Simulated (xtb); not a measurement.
# GFN2-xTB run of CH5GeO− (SMILES [O-][CH2][GeH3])

Aim: the energy change on altering one bond length of CH5GeO− at GFN2-xTB, from 2 runs. 

The calculation is run with xtb 6.7.1.

5 further runs of the same task are left out: 2 for a known fault of the program, 3 set aside as unsound or not needed.

## (1) The system as given

CH5GeO− has 8 atoms, charge -1, and is taken as a singlet. SMILES: `[O-][CH2][GeH3]`. Geometry: a GFN2-xTB relaxation, a rough one for these elements and not checked as a minimum.

Bond lengths: O1–C2 1.247 Å, C2–Ge3 2.332 Å, C2–H4 1.115 Å, C2–H5 1.115 Å, Ge3–H6 1.592 Å, Ge3–H7 1.597 Å, Ge3–H8 1.592 Å. Some angles: O1–C2–Ge3 117.7°, O1–C2–H4 119.3°, O1–C2–H5 119.3°, Ge3–C2–H4 92.6°, Ge3–C2–H5 92.7°, C2–Ge3–H6 129.7°, C2–Ge3–H7 109.7°, C2–Ge3–H8 129.4°, H4–C2–H5 109.3°, H6–Ge3–H7 92.6°.

## (2) Energy and gradient at GFN2-xTB

Contents of mol.xyz:

```xyz
8

O     -1.44718     1.35693    -1.19939
C     -0.81018     0.28906    -1.11113
Ge     0.48792    -0.04298     0.79749
H      0.05580     0.11229    -1.79153
H     -1.36521    -0.66700    -0.96365
H      0.03721    -0.28587     2.30449
H      1.22008    -1.45945     0.71097
H      1.82156     0.69703     1.25275
```

Started as:

```sh
xtb mol.xyz --gfn 2 --grad --chrg -1 --json | tee xtb.out
```

Standard output:

```text
* xtb version 6.7.1
[...]
          :  # basis functions                  23          :
[...]
          :  # electrons                        20          :
[...]
          :  Hamiltonian                  GFN2-xTB          :
[...]
          :  net charge                         -1          :
          :  unpaired electrons                  0          :
[...]
   *** convergence criteria satisfied after 11 iterations ***
[...]
         ::                     SUMMARY                     ::
         :::::::::::::::::::::::::::::::::::::::::::::::::::::
         :: total energy             -10.842453247087 Eh    ::
         :: gradient norm              0.000261719354 Eh/a0 ::
         :: HOMO-LUMO gap              3.740910789866 eV    ::
         ::.................................................::
         :: SCC energy               -10.906428418964 Eh    ::
         :: -> isotropic ES            0.138802656522 Eh    ::
         :: -> anisotropic ES          0.004983562239 Eh    ::
         :: -> anisotropic XC         -0.000306154904 Eh    ::
         :: -> dispersion             -0.004939493618 Eh    ::
         :: repulsion energy           0.063975171877 Eh    ::
         :: add. restraining           0.000000000000 Eh    ::
         :: total charge              -1.000000000000 e     ::
         :::::::::::::::::::::::::::::::::::::::::::::::::::::
[...]
        10        2.0000           -0.1651964              -4.4952 (HOMO)
        11                         -0.0277204              -0.7543 (LUMO)
[...]
     #   Z          covCN         q      C6AA      α(0)
     1   8          0.855    -0.564    25.252     6.737
     2   6          3.329     0.167    22.362     7.506
     3  32          3.341     0.103   182.016    24.831
     4   1          0.921    -0.058     4.301     3.243
     5   1          0.921    -0.058     4.302     3.244
     6   1          0.904    -0.189    10.053     4.960
     7   1          0.901    -0.211    11.734     5.360
     8   1          0.904    -0.190    10.067     4.964
[...]
molecular dipole:
                 x           y           z       tot (Debye)
 q only:        0.373      -0.867      -0.171
   full:        0.380      -1.068      -0.348       3.013
molecular quadrupole (traceless):
[...]
          | TOTAL ENERGY              -10.842453247087 Eh   |
          | GRADIENT NORM               0.000261719354 Eh/α |
          | HOMO-LUMO GAP               3.740910789866 eV   |
           -------------------------------------------------
[...]
```

Standard error:

```text
normal termination of xtb
```

Run time: 0.031 s. Hardware: 1 thread of Arm Neoverse N1, shared host.

## (3) The distorted shape at the same level

Contents of mol.xyz:

```xyz
8

O     -2.51405900     0.76494000    -1.56358700
C     -1.87705900    -0.30293000    -1.47532700
Ge    -0.57895900    -0.63497000     0.43329300
H     -1.01107900    -0.47970000    -2.15572700
H     -2.43208900    -1.25899000    -1.32784700
H     -1.02966900    -0.87786000     1.94029300
H      0.15320100    -2.05144000     0.34677300
H      1.82156000     0.69703000     1.25275000
```

Started as:

```sh
xtb mol.xyz --gfn 2 -c -1 -u 0 --json --grad > run.log 2> xtb.err
```

Standard output:

```text
* xtb version 6.7.1
[...]
          :  # basis functions                  23          :
[...]
          :  # electrons                        20          :
[...]
          :  Hamiltonian                  GFN2-xTB          :
[...]
          :  net charge                         -1          :
          :  unpaired electrons                  0          :
[...]
   *** convergence criteria satisfied after 13 iterations ***
[...]
         ::                     SUMMARY                     ::
         :::::::::::::::::::::::::::::::::::::::::::::::::::::
         :: total energy             -10.790170118589 Eh    ::
         :: gradient norm              0.045202968772 Eh/a0 ::
         :: HOMO-LUMO gap              1.263844160060 eV    ::
         ::.................................................::
         :: SCC energy               -10.851205217547 Eh    ::
         :: -> isotropic ES            0.130229671992 Eh    ::
         :: -> anisotropic ES          0.008011710736 Eh    ::
         :: -> anisotropic XC          0.000979962568 Eh    ::
         :: -> dispersion             -0.008279640990 Eh    ::
         :: repulsion energy           0.061035098958 Eh    ::
         :: add. restraining           0.000000000000 Eh    ::
         :: total charge              -1.000000000000 e     ::
         :::::::::::::::::::::::::::::::::::::::::::::::::::::
[...]
        10        2.0000           -0.1753372              -4.7712 (HOMO)
        11                         -0.1288918              -3.5073 (LUMO)
[...]
     #   Z          covCN         q      C6AA      α(0)
     1   8          0.855    -0.493    23.624     6.517
     2   6          3.329     0.159    22.510     7.531
     3  32          2.437     0.239   222.360    29.538
     4   1          0.921    -0.020     3.431     2.897
     5   1          0.921    -0.026     3.544     2.944
     6   1          0.904    -0.143     7.334     4.237
     7   1          0.901    -0.168     8.674     4.608
     8   1          0.000    -0.550   464.097    39.391
[...]
molecular dipole:
                 x           y           z       tot (Debye)
 q only:        0.006      -0.849      -0.581
   full:       -0.187      -1.153      -0.751       3.530
molecular quadrupole (traceless):
[...]
          | TOTAL ENERGY              -10.790170118589 Eh   |
          | GRADIENT NORM               0.045202968772 Eh/α |
          | HOMO-LUMO GAP               1.263844160060 eV   |
           -------------------------------------------------
[...]
```

Standard error:

```text
normal termination of xtb
```

Wall time 0.03 s (1 thread of Arm Neoverse N1, shared host).

## (4) Summary of results

Level: GFN2-xTB.

| quantity | value |
| --- | --- |
| first shape: total energy | -10.84245 Eh |
| first shape: HOMO energy | -4.50 eV |
| first shape: LUMO energy | -0.75 eV |
| first shape: HOMO–LUMO gap | 3.74 eV |
| first shape: dispersion energy | -12.97 kJ/mol |
| first shape: largest force on an atom | 0.008 eV/Å |
| first shape: mean polarisability (D4 model) | 60.8 bohr³ |
| distorted shape: total energy | -10.79017 Eh |
| distorted shape: HOMO energy | -4.77 eV |
| distorted shape: LUMO energy | -3.51 eV |
| distorted shape: HOMO–LUMO gap | 1.26 eV |
| distorted shape: dispersion energy | -21.74 kJ/mol |
| distorted shape: largest force on an atom | 1.604 eV/Å |
| distorted shape: mean polarisability (D4 model) | 97.7 bohr³ |
| energy change with the Ge3–H8 bond stretched from 1.592 to 2.865 Å | 1.423 eV |

With the Ge3–H8 bond stretched from 1.592 to 2.865 Å the energy rises by 1.42 eV (33 kcal/mol). Mulliken charges (distorted shape) run from -0.55 on H8 to +0.24 on Ge3.
